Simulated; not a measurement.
# Mg2ZnInC6N6: what a guessed cell relaxes into, part 2 of 3

Aim: relax a trial structure of Mg2ZnInC6N6 and see where it ends.

DFT PBE, scalar-relativistic, plane waves, PAW. The steps go on from the part before.

## 4. A loose first relaxation

Input file input.yaml:

```yaml
crystal:
  lattice:
    - [0.0, 5.1785, 5.1785]
    - [5.1785, 0.0, 5.1785]
    - [5.1785, 5.1785, 0.0]
  atoms:
    - { symbol: Mg, position: [0.25, 0.25, 0.25] }
    - { symbol: Mg, position: [0.75, 0.75, 0.75] }
    - { symbol: Zn, position: [0.5, 0.5, 0.5] }
    - { symbol: In, position: [0.0, 0.0, 0.0] }
    - { symbol: C, position: [0.80679734, 0.19320266, 0.19320266], spin: 1.0 }
    - { symbol: C, position: [0.19320266, 0.80679734, 0.19320266], spin: 1.0 }
    - { symbol: C, position: [0.19320266, 0.19320266, 0.80679734], spin: 1.0 }
    - { symbol: C, position: [0.19320266, 0.80679734, 0.80679734], spin: 1.0 }
    - { symbol: C, position: [0.80679734, 0.19320266, 0.80679734], spin: 1.0 }
    - { symbol: C, position: [0.80679734, 0.80679734, 0.19320266], spin: 1.0 }
    - { symbol: "N", position: [0.69383026, 0.30616974, 0.30616974], spin: 1.0 }
    - { symbol: "N", position: [0.30616974, 0.69383026, 0.30616974], spin: 1.0 }
    - { symbol: "N", position: [0.30616974, 0.30616974, 0.69383026], spin: 1.0 }
    - { symbol: "N", position: [0.30616974, 0.69383026, 0.69383026], spin: 1.0 }
    - { symbol: "N", position: [0.69383026, 0.30616974, 0.69383026], spin: 1.0 }
    - { symbol: "N", position: [0.69383026, 0.69383026, 0.30616974], spin: 1.0 }
basis:
  ecutwfc: 420
kpoints:
  mp_grid: { grid: [4, 4, 4] }
hamiltonian:
  xc: pbe
scf:
  occupations: { method: gaussian, width: 0.1 }
  lower_state_search: "off"
output:
  forces: true
  stress: true
  eigenvalues: true
  populations: true
magnetization:
  spin_polarized: true
relax:
  adjacent_minimum: "off"
  f_tol: 0.04
  max_steps: 70
  cell: { stress_tol: 0.4 }
```

Command:

```
$ dft run input.yaml --threads 1 --pin off --max-ram 2560MiB --backend cpu --events-out ev --progress --plain --runs-dir out
```

Log:

```text
Warning: RAYON_NUM_THREADS=1 ignored (pool sized by the plan → 1); use --threads N
Engine: dft, aarch64-unknown-linux-gnu
Pseudopotentials: kind: paw
Pseudopotential: Mg, paw, valence charge 10, recommended cutoff 420 eV (normal), Mg.paw
Pseudopotential: Zn, paw, valence charge 12, recommended cutoff 420 eV (normal), Zn.paw
Pseudopotential: In, paw, valence charge 13, recommended cutoff 420 eV (normal), In.paw
Pseudopotential: C, paw, valence charge 4, recommended cutoff 420 eV (normal), C.paw
Pseudopotential: N, paw, valence charge 5, recommended cutoff 420 eV (normal), N.paw
Functional definition: PBE
  parameter kappa = 0.804
  parameter beta = 0.06672455060314922
  exchange = pbe_x(kappa = kappa, mu = beta*pi^2/3)
  correlation = pbe_c(beta = beta)
Crystal: 16 atoms, lattice volume = 277.742 Å³
Basis set: ecut = 420 eV, 5521 PW (Γ), exchange–correlation on 100×100×100 points (8 copies of the dense FFT grid, shifted against one another)
Bands: 72, of which v1, the nominal top of the filled ones, is band 50 counted from 1 (49 counted from 0)
Symmetry: 48 space group operations
Space group: Fm-3m (ITA 225), of the structure as read, at distance tolerance 6.5e-5 Å
Magnetic group: BNS 225.116 (UNI 1618), of the structure as read, at distance tolerance 6.5e-5 Å
k-points: 8 of 64
Non-local potential: Mg, projectors of the file, l = 0: 3, l = 1: 2, l = 2: 1
Non-local potential: Zn, projectors of the file, l = 0: 2, l = 1: 2, l = 2: 3, l = 3: 1
Non-local potential: In, projectors of the file, l = 0: 2, l = 1: 2, l = 2: 2, l = 3: 2
Non-local potential: C, projectors of the file, l = 0: 2, l = 1: 2, l = 2: 1
Non-local potential: N, projectors of the file, l = 0: 2, l = 1: 2, l = 2: 1
PAW form: soft (Blöchl's): semilocal exchange-correlation on the pseudo side does not see the compensation charge
PAW one-centre angular grid: Mg, 110 points (default); XC on 64 Gauss nodes
PAW one-centre angular grid: Zn, 590 points (default); XC on 64 Gauss nodes
PAW one-centre angular grid: In, 590 points (default); XC on 64 Gauss nodes
PAW one-centre angular grid: C, 110 points (default); XC on 64 Gauss nodes
PAW one-centre angular grid: N, 110 points (default); XC on 64 Gauss nodes
Starting moments: Σ|m| = 12 μB on 12 of 16 sites
Initial wavefunctions: pseudopotential atomic-orbital guess
Functional: x = pbe(κ = 0.804, μ = 0.2195149727645171), c = pbe(β = 0.06672455060314922)
SCF iter   1: F=—  HF=-16564.089791 eV  |F-HF|=—  |Δ(HF+E_count)|=         —  Δρ=8.24e-2 (↑5.54e-2 ↓8.24e-2)  dr2=2.70e1  dr2_m=6.01e0  M=0.676 μB ∫|m|=1.298 μB  β_m=0.30  ethr=3.10e-3  ⟨swp⟩=8.2  Hψ=5371  notcnv=0  defer=1
preconditioner: auto → Kerker (q_TF=auto, 2.297 Å⁻¹)  [metal: Δε(μ)=0.048 eV  Ē_g=11.830 eV  σ=0.100 eV  W_gap=0.25  n_scr=58 (ndim 8)  ℏωp=18.8 eV  f_vac=0.025  D(μ)=8.26/eV (n_scr^D=58)]
spin=Collinear: Kerker preconditioning applied to the charge; magnetization (m = ρ↑ − ρ↓) channel mixes plain (no charge-response kernel on spin).
SCF iter   2: F=—  HF=-16562.132131 eV  |F-HF|=—  |Δ(HF+E_count)|=    1.96e0  Δρ=5.78e-2 (↑3.59e-2 ↓5.78e-2)  dr2=1.20e1  dr2_m=2.99e0  M=0.830 μB ∫|m|=1.265 μB  β_m=0.30  ethr=3.10e-3  ⟨swp⟩=2.0  Hψ=2001  notcnv=0  defer=228
SCF iter   3: F=—  HF=-16559.444680 eV  |F-HF|=—  |Δ(HF+E_count)|=    2.69e0  Δρ=2.92e-2 (↑2.21e-2 ↓2.92e-2)  dr2=1.42e0  dr2_m=1.49e0  M=0.932 μB ∫|m|=1.244 μB  β_m=0.30  ethr=3.10e-3  ⟨swp⟩=3.1  Hψ=2077  notcnv=0  defer=241
SCF iter   4: F=—  HF=-16559.549758 eV  |F-HF|=—  |Δ(HF+E_count)|=   1.05e-1  Δρ=1.87e-2 (↑1.87e-2 ↓1.71e-2)  dr2=4.62e-1  dr2_m=7.50e-1  M=0.977 μB ∫|m|=1.215 μB  β_m=0.30  ethr=1.43e-3  ⟨swp⟩=3.0  Hψ=2051  notcnv=0  defer=245
SCF iter   5: F=—  HF=-16559.729182 eV  |F-HF|=—  |Δ(HF+E_count)|=   1.79e-1  Δρ=1.28e-2 (↑1.28e-2 ↓1.23e-2)  dr2=1.46e-1  dr2_m=3.86e-1  M=0.993 μB ∫|m|=1.167 μB  β_m=0.30  ethr=4.67e-4  ⟨swp⟩=2.1  Hψ=1537  notcnv=0  defer=245
SCF iter   6: F=—  HF=-16559.845372 eV  |F-HF|=—  |Δ(HF+E_count)|=   1.16e-1  Δρ=9.34e-3 (↑8.66e-3 ↓9.34e-3)  dr2=3.04e-2  dr2_m=1.99e-1  M=0.998 μB ∫|m|=1.130 μB  β_m=0.30  ethr=1.48e-4  ⟨swp⟩=1.8  Hψ=1399  notcnv=0  defer=244
SCF iter   7: F=—  HF=-16559.916683 eV  |F-HF|=—  |Δ(HF+E_count)|=   7.13e-2  Δρ=6.77e-3 (↑6.14e-3 ↓6.77e-3)  dr2=1.23e-2  dr2_m=1.04e-1  M=1.000 μB ∫|m|=1.099 μB  β_m=0.30  ethr=3.07e-5  ⟨swp⟩=2.3  Hψ=1380  notcnv=0  defer=240
Mixer restart at iter 7: flushing history
spin-set hold released at iteration 7 (site moments contracting): the magnetisation degrees of freedom join the quasi-Newton model from the next iteration; the mixer history was flushed
SCF iter   8: F=—  HF=-16559.952616 eV  |F-HF|=—  |Δ(HF+E_count)|=   3.59e-2  Δρ=4.91e-3 (↑4.44e-3 ↓4.91e-3)  dr2=8.76e-3  dr2_m=5.45e-2  M=1.000 μB ∫|m|=1.076 μB  β_m=0.65  ethr=1.24e-5  ⟨swp⟩=2.4  Hψ=1190  notcnv=0  defer=240
SCF iter   9: F=—  HF=-16559.993894 eV  |F-HF|=—  |Δ(HF+E_count)|=   4.13e-2  Δρ=3.96e-4 (↑3.96e-4 ↓3.02e-4)  dr2=2.42e-3  dr2_m=7.39e-5  M=1.000 μB ∫|m|=1.021 μB  β_m=0.68  ethr=8.85e-6  ⟨swp⟩=2.1  Hψ=1545  notcnv=0  defer=240
SCF iter  10: F=—  HF=-16559.994182 eV  |F-HF|=—  |Δ(HF+E_count)|=   2.88e-4  Δρ=2.47e-4 (↑2.47e-4 ↓2.10e-4)  dr2=1.33e-3  dr2_m=2.25e-5  M=1.000 μB ∫|m|=1.017 μB  β_m=0.80  ethr=2.44e-6  ⟨swp⟩=2.0  Hψ=1596  notcnv=0  defer=244
SCF iter  11: F=—  HF=-16559.994436 eV  |F-HF|=—  |Δ(HF+E_count)|=   2.54e-4  Δρ=1.23e-4 (↑1.23e-4 ↓1.11e-4)  dr2=4.82e-4  dr2_m=5.01e-6  M=1.000 μB ∫|m|=1.014 μB  β_m=0.90  ethr=1.35e-6  ⟨swp⟩=2.1  Hψ=1397  notcnv=0  defer=244
SCF iter  12: F=—  HF=-16559.994569 eV  |F-HF|=—  |Δ(HF+E_count)|=   1.33e-4  Δρ=6.18e-5 (↑5.97e-5 ↓6.18e-5)  dr2=7.02e-5  dr2_m=3.96e-7  M=1.000 μB ∫|m|=1.011 μB  β_m=0.76  ethr=4.87e-7  ⟨swp⟩=2.0  Hψ=1404  notcnv=0  defer=244
SCF iter  13: F=—  HF=-16559.994472 eV  |F-HF|=—  |Δ(HF+E_count)|=   9.69e-5  Δρ=2.20e-5 (↑2.20e-5 ↓1.23e-5)  dr2=4.04e-6  dr2_m=3.90e-7  M=1.000 μB ∫|m|=1.011 μB  β_m=0.80  ethr=7.09e-8  ⟨swp⟩=2.0  Hψ=1598  notcnv=0  defer=244
SCF iter  14: F=—  HF=-16559.994472 eV  |F-HF|=—  |Δ(HF+E_count)|=   3.02e-7  Δρ=7.94e-6 (↑7.10e-6 ↓7.94e-6)  dr2=6.21e-7  dr2_m=9.46e-8  M=1.000 μB ∫|m|=1.011 μB  β_m=0.89  ethr=4.08e-9  ⟨swp⟩=2.1  Hψ=1670  notcnv=0  defer=244
SCF iter  15: F=—  HF=-16559.994472 eV  |F-HF|=—  |Δ(HF+E_count)|=   5.13e-8  Δρ=3.02e-6 (↑3.02e-6 ↓1.97e-6)  dr2=1.76e-7  dr2_m=5.97e-9  M=1.000 μB ∫|m|=1.011 μB  β_m=0.95  ethr=6.27e-10  ⟨swp⟩=2.0  Hψ=1694  notcnv=0  defer=244
iter 16 did not close the SCF: its close was put off for a magnetic moment that had not settled (scf_convergence_deferred on its scf_iter line)
SCF iter  16: F=-16559.994472 eV  HF=-16559.994472 eV  |F-HF|=1.20e-8  |Δ(HF+E_count)|=   1.33e-8  Δρ=9.96e-7 (↑9.96e-7 ↓9.29e-7)  dr2=2.73e-8  dr2_m=1.84e-10  M=1.000 μB ∫|m|=1.012 μB  β_m=0.97  ethr=1.01e-10  ⟨swp⟩=12.3  Hψ=6184  notcnv=0
iter 17 did not close the SCF: its close was put off for a magnetic moment that had not settled (scf_convergence_deferred on its scf_iter line)
SCF iter  17: F=-16559.994472 eV  HF=-16559.994472 eV  |F-HF|=7.28e-11  |Δ(HF+E_count)|=   1.03e-9  Δρ=4.23e-7 (↑3.44e-7 ↓4.23e-7)  dr2=1.46e-9  dr2_m=1.27e-10  M=1.000 μB ∫|m|=1.012 μB  β_m=0.99  ethr=2.76e-11  ⟨swp⟩=2.0  Hψ=2625  notcnv=0
SCF iter  18: F=-16559.994472 eV  HF=-16559.994472 eV  |F-HF|=1.46e-11  |Δ(HF+E_count)|=  5.38e-10  Δρ=1.61e-7 (↑1.43e-7 ↓1.61e-7)  dr2=1.69e-10  dr2_m=3.96e-11  M=1.000 μB ∫|m|=1.012 μB  ethr=1.48e-12  ⟨swp⟩=1.0  Hψ=2526  notcnv=0
SCF 1 converged in 18 iterations: F = -16559.994472 eV  dr2 = 1.69e-10
relax step   1: F+E_penalty+E_count = -16559.99447168 eV  Δ(F+E_penalty+E_count) = +0.000e0 eV  max|allowed force component| = 5.896e0 eV/Å  Δτ_max = 0.0000 Å  P = +17.198 GPa  Ω = 277.742 Å³  (18 SCF iters, dr2 threshold 1.00e-7 eV, accepted)
[... from here on, the SCF cycles and remarks between the steps are left out ...]
relax step   2: F+E_penalty+E_count = -16564.38898883 eV  Δ(F+E_penalty+E_count) = -4.395e0 eV  max|allowed force component| = 1.295e-1 eV/Å  Δτ_max = 0.1209 Å  P = +5.153 GPa  Ω = 320.364 Å³  energy of the carried Pulay correction = -8.435e-2 eV  (12 SCF iters, dr2 threshold 1.60e-6 eV, accepted)
relax step   3: F+E_penalty+E_count = -16564.75096700 eV  Δ(F+E_penalty+E_count) = -3.620e-1 eV  max|allowed force component| = 2.654e-1 eV/Å  Δτ_max = 0.0149 Å  P = +1.121 GPa  Ω = 340.935 Å³  energy of the carried Pulay correction = -1.209e-1 eV  (11 SCF iters, dr2 threshold 1.60e-6 eV, accepted)
relax step   4: F+E_penalty+E_count = -16564.77287404 eV  Δ(F+E_penalty+E_count) = -2.191e-2 eV  max|allowed force component| = 4.159e-2 eV/Å  Δτ_max = 0.0070 Å  P = +0.150 GPa  Ω = 348.023 Å³  energy of the carried Pulay correction = -1.330e-1 eV  (9 SCF iters, dr2 threshold 1.60e-6 eV, accepted)
relax step   5: F+E_penalty+E_count = -16564.77213837 eV  Δ(F+E_penalty+E_count) = +7.357e-4 eV  max|allowed force component| = 1.407e-2 eV/Å  Δτ_max = 0.0019 Å  P = -0.009 GPa  Ω = 348.852 Å³  energy of the carried Pulay correction = -1.344e-1 eV  (8 SCF iters, dr2 threshold 1.08e-7 eV, accepted)
relax step   6: F+E_penalty+E_count = -16565.15803363 eV  Δ(F+E_penalty+E_count) = -3.859e-1 eV  max|allowed force component| = 3.568e-2 eV/Å  Δτ_max = 0.0000 Å  P = +1.262 GPa  Ω = 348.852 Å³  stress off target by 1.26e0 GPa  SCF on the basis re-selected at this cell (its energy is not comparable with the rows above)  (9 SCF iters)
relax step   7: F+E_penalty+E_count = -16565.18300099 eV  Δ(F+E_penalty+E_count) = -2.497e-2 eV  max|allowed force component| = 5.378e-2 eV/Å  Δτ_max = 0.0048 Å  P = +0.374 GPa  Ω = 356.712 Å³  energy of the carried Pulay correction = -1.448e-2 eV  (9 SCF iters, dr2 threshold 1.60e-6 eV, accepted)
relax step   8: F+E_penalty+E_count = -16565.17914092 eV  Δ(F+E_penalty+E_count) = +3.860e-3 eV  max|allowed force component| = 7.174e-2 eV/Å  Δτ_max = 0.0062 Å  P = -0.083 GPa  Ω = 360.429 Å³  energy of the carried Pulay correction = -2.216e-2 eV  (10 SCF iters, dr2 threshold 1.81e-7 eV, accepted)
relax step   9: F+E_penalty+E_count = -16565.18020077 eV  Δ(F+E_penalty+E_count) = -1.060e-3 eV  max|allowed force component| = 3.901e-4 eV/Å  Δτ_max = 0.0017 Å  P = -0.001 GPa  Ω = 360.059 Å³  energy of the carried Pulay correction = -2.137e-2 eV  (8 SCF iters, dr2 threshold 3.22e-7 eV, accepted)
relax step  10: F+E_penalty+E_count = -16565.20192546 eV  Δ(F+E_penalty+E_count) = -2.172e-2 eV  max|allowed force component| = 3.698e-4 eV/Å  Δτ_max = 0.0000 Å  P = +0.004 GPa  Ω = 360.059 Å³  stress off target by 3.72e-3 GPa  SCF on the basis re-selected at this cell (its energy is not comparable with the rows above)  (6 SCF iters)
basis re-selected at this cell: Δ(F+E_penalty+E_count) = -2.172e-2 eV, ΔP = +0.005 GPa vs the last step (what re-selecting the basis moved, of the pressure what is left beyond the Pulay correction that the steps carried, after the strain that the cell walked since its last selection, with what the two solves' SCF thresholds leave and, on support functions, any second-order correction that the steps lacked; it is no measure of the basis error at this ecutwfc). This SCF's stress stands 3.72e-3 GPa from its target on what of the cell is left free (relax.cell.stress_tol is 4.00e-1 GPa) and its largest allowed force component is 3.70e-4 eV/Å (relax.f_tol is 4.00e-2 eV/Å): within both
SCF converged after 6 iterations
Magnetization: 1.0000 μB (50.0000 up, 49.0000 down)
Absolute magnetization: 1.0090 μB (∫|ρ↑−ρ↓|, with the PAW one-centre terms)
Spin contamination: 0.0011 ħ² per cell (⟨S²⟩ above its minimum at these occupations)
Per-site moments (μB) at R_I (Å): [(0.36329123471598057, 1.6595739329563994), (0.3632912347159806, 1.6595739329563994), (0.0003801234843070415, 0.8875093308703321), (-0.0002690888233683422, 0.9605888788991653), (0.00040530394568571954, 0.4810934140486308), (0.0004053039456857358, 0.4810934140486308), (0.0004053039456856666, 0.481093414048631), (0.00040530394568572247, 0.4810934140486317), (0.000405303945685685, 0.4810934140486317), (0.00040530394568568295, 0.4810934140486314), (0.0037732213882628487, 0.4810934140486308), (0.0037732213882627898, 0.4810934140486308), (0.003773221388262866, 0.481093414048631), (0.003773221388262839, 0.4810934140486317), (0.0037732213882628123, 0.4810934140486317), (0.003773221388262853, 0.4810934140486314)]
Free energy (F): -16565.201925 eV
Harris-Foulkes:  -16565.201925 eV  (|F-HF|=2.84e-10)
Internal energy: -16565.169062 eV  (E = F + TS)
E sigma→0 (E₀):  -16565.185494 eV
Entropy (-TS):   -0.032863 eV (-2.054 meV/atom)
Fermi energy:    1.621029 eV
--- Per-component energies (eV) ---
  E_band       = -1321.582904
  E_kinetic    = 1797.594379
  E_local      = -11531.104487  (includes V_loc(G=0)·N_el)
  E_nonlocal   = 1642.031869
  E_hartree    = 4353.877917
  E_xc         = -1029.081262
  E_vxc        = -999.921691  (∫ρ·V_xc dr)
  E_paw        = -7942.354194  (= ΣΔE_a)
  E_vpaw       = -937.937719  (= ΣTr[D̂ρ^β])
  E_aug_tail   = 0.000243  (compensation charges beyond the density's cutoff)
  E_ewald      = -3856.133527
  E_smearing   = -0.032863  (= −TS)
  E_closure    = 0.000000  (closes the sum)
  Σ components = -16565.201925   (vs F -16565.201925, Δ=0.00e0)
--- Forces (eV/Å), atoms counted from 1 ---
  atom   1  Mg     0.00000000    -0.00000000    -0.00000000
  atom   2  Mg     0.00000000     0.00000000     0.00000000
  atom   3  Zn     0.00000000    -0.00000000    -0.00000000
  atom   4  In     0.00000000    -0.00000000     0.00000000
  atom   5  C      0.00036976    -0.00000000    -0.00000000
  atom   6  C     -0.00000000     0.00036976    -0.00000000
  atom   7  C     -0.00000000    -0.00000000     0.00036976
  atom   8  C     -0.00036976     0.00000000     0.00000000
  atom   9  C      0.00000000    -0.00036976     0.00000000
  atom  10  C      0.00000000     0.00000000    -0.00036976
  atom  11  N     -0.00016052    -0.00000000    -0.00000000
  atom  12  N      0.00000000    -0.00016052     0.00000000
  atom  13  N      0.00000000     0.00000000    -0.00016052
  atom  14  N      0.00016052     0.00000000     0.00000000
  atom  15  N     -0.00000000     0.00016052    -0.00000000
  atom  16  N     -0.00000000    -0.00000000     0.00016052
  max |Σ_I F_I| component: 2.32e-18 eV/Å
--- Stress (GPa, compression-positive) ---
        0.003718       0.000000       0.000000
        0.000000       0.003718       0.000000
        0.000000       0.000000       0.003718
  P = ⅓ Tr σ = 0.0037 GPa (0.037 kbar)
--- Band table (eV; the first three rows and the last of 16) ---
  k-point 0 ↑: bands = ["-74.9722", "-74.9722", "-41.7386", "-41.7386", "-41.7386", "-41.7386", "-41.7386", "-41.7386", "-16.5340", "-16.3832", "-16.3832", "-16.3832", "-16.3365", "-16.3365", "-12.9184", "-12.9184", "-12.7077", "-12.7077", "-12.7077", "-7.6656", "-5.8696", "-5.7594", "-5.7594", "-5.6005", "-5.6005", "-5.6005", "-4.3628", "-4.3628", "-4.3628", "-3.0731", "-3.0731", "-3.0731", "-2.8373", "-2.8373", "-2.8373", "-2.7237", "-2.7237", "-2.5065", "-2.5065", "-2.5065", "-2.4009", "-2.4009", "-2.4009", "-2.0474", "-2.0474", "-2.0474", "-0.5740", "-0.5740", "0.5725", "1.0715", "4.1080", "4.1080", "4.1080", "4.9118", "4.9118", "4.9118", "5.2258", "5.4120", "5.4120", "5.4120", "5.9106", "5.9106", "5.9106", "6.0486", "6.0486", "6.0486", "7.1866", "7.1866", "7.1866", "7.4165", "7.4165", "7.8925"]
[... 3 lines left out ...]
--- Relaxed structure (8 steps of the walk, 8 accepted, 2 SCFs on fresh bases) ---
  F+E_penalty+E_count = -16565.20192546 eV   max|allowed force component| = 3.698e-4 eV/Å   (the final SCF, on the basis selected at the relaxed cell)
  cell:  # Å, volume = 360.0591 Å³
    - [4.468004278386707e-33, 5.64652514865001, 5.64652514865001]
    - [5.64652514865001, -3.233172712289667e-33, 5.64652514865001]
    - [5.64652514865001, 5.64652514865001, 1.6456459362492472e-33]
  atoms:
    - { symbol: Mg, position: [0.25, 0.25, 0.25] }
    - { symbol: Mg, position: [0.75, 0.75, 0.75] }
    - { symbol: Zn, position: [0.5, 0.5, 0.5] }
    - { symbol: In, position: [3.85364415126219e-19, -7.255842722834938e-19, 7.196958516788206e-21] }
    - { symbol: C, position: [0.7937935056359768, 0.20620649436402316, 0.20620649436402316] }
    - { symbol: C, position: [0.20620649436402316, 0.7937935056359768, 0.20620649436402316] }
    - { symbol: C, position: [0.20620649436402314, 0.20620649436402314, 0.7937935056359768] }
    - { symbol: C, position: [0.20620649436402305, 0.793793505635977, 0.7937935056359771] }
    - { symbol: C, position: [0.793793505635977, 0.20620649436402305, 0.7937935056359771] }
    - { symbol: C, position: [0.793793505635977, 0.793793505635977, 0.20620649436402305] }
    - { symbol: N, position: [0.6905187451720872, 0.3094812548279128, 0.3094812548279128] }
    - { symbol: N, position: [0.3094812548279128, 0.6905187451720872, 0.3094812548279128] }
    - { symbol: N, position: [0.3094812548279128, 0.3094812548279128, 0.6905187451720872] }
    - { symbol: N, position: [0.3094812548279128, 0.6905187451720872, 0.6905187451720871] }
    - { symbol: N, position: [0.6905187451720872, 0.3094812548279128, 0.6905187451720871] }
    - { symbol: N, position: [0.6905187451720872, 0.6905187451720872, 0.3094812548279128] }
--- Löwdin populations: 16 sites ---
  site symbol       q [e]    m [muB]
     0     Mg      9.4762     0.4810
     1     Mg      9.4762     0.4810
     2     Zn     10.5206     0.0001
     3     In     12.4651     0.0012
     4      C      4.0851    -0.0016
     5      C      4.0851    -0.0016
     6      C      4.0851    -0.0016
     7      C      4.0851    -0.0016
     8      C      4.0851    -0.0016
     9      C      4.0851    -0.0016
    10      N      5.3101     0.0073
    11      N      5.3101     0.0073
    12      N      5.3101     0.0073
    13      N      5.3101     0.0073
    14      N      5.3101     0.0073
    15      N      5.3101     0.0073
  spilling = 0.006976 (of n_electrons = 99.000000)
```

It took 5.3 min on 1 thread of Arm Neoverse V2, shared host; peak memory 0.86 GiB.

Relaxation path:

| step | E - E(step 1) (eV/cell) | largest force component (eV/Å) | pressure (GPa) | volume (Å³) |
| --- | --- | --- | --- | --- |
| 1 | 0.0000 | 5.8960 | 17.20 | 277.74 |
| 2 | -4.3945 | 0.1295 | 5.15 | 320.36 |
| 3 | -4.7565 | 0.2654 | 1.12 | 340.93 |
| 4 | -4.7784 | 0.0416 | 0.15 | 348.02 |
| 5 | -4.7777 | 0.0141 | -0.01 | 348.85 |
| 6 | -5.1636 | 0.0357 | 1.26 | 348.85 |
| 7 | -5.1885 | 0.0538 | 0.37 | 356.71 |
| 8 | -5.1847 | 0.0717 | -0.08 | 360.43 |
| 9 | -5.1857 | 0.0004 | 0.00 | 360.06 |
| 10 | -5.2075 | 0.0004 | 0.00 | 360.06 |

Step 1 is the start. Steps 6, 10 each repeat the geometry before them on a plane-wave basis chosen anew, so the energy can jump there without any move. The walk judges its steps with a correction for the finite basis (Pulay term) that this column leaves out, so accepted steps can climb here and lower ones be refused.

|  | before | after | change |
| --- | --- | --- | --- |
| a (Å) | 7.324 | 7.985 | +9.0 % |
| b (Å) | 7.324 | 7.985 | +9.0 % |
| c (Å) | 7.324 | 7.985 | +9.0 % |
| volume (Å³/atom) | 17.36 | 22.50 | +29.6 % |
| shortest distance (Å) | 1.170 | 1.166 | -0.3 % |
| space group (0.01 Å) | Fm-3m | Fm-3m | same |

Forces and stress were held to the start's 48 operations: a distortion of lower symmetry was not tested.

Per atom:

```csv
atom,moment in the atom's sphere (μB),Löwdin electrons
Mg1,0.36,9.48
Mg2,0.36,9.48
Zn3,0.00,10.52
In4,0.00,12.47
C5,0.00,4.09
C6,0.00,4.09
C7,0.00,4.09
C8,0.00,4.09
C9,0.00,4.09
C10,0.00,4.09
N11,0.00,5.31
N12,0.00,5.31
N13,0.00,5.31
N14,0.00,5.31
N15,0.00,5.31
N16,0.00,5.31
```

The Löwdin counts miss 0.69 of the 99 electrons, which the atomic orbitals do not span, so they are no charges.

(Continued in part 3 of 3.)
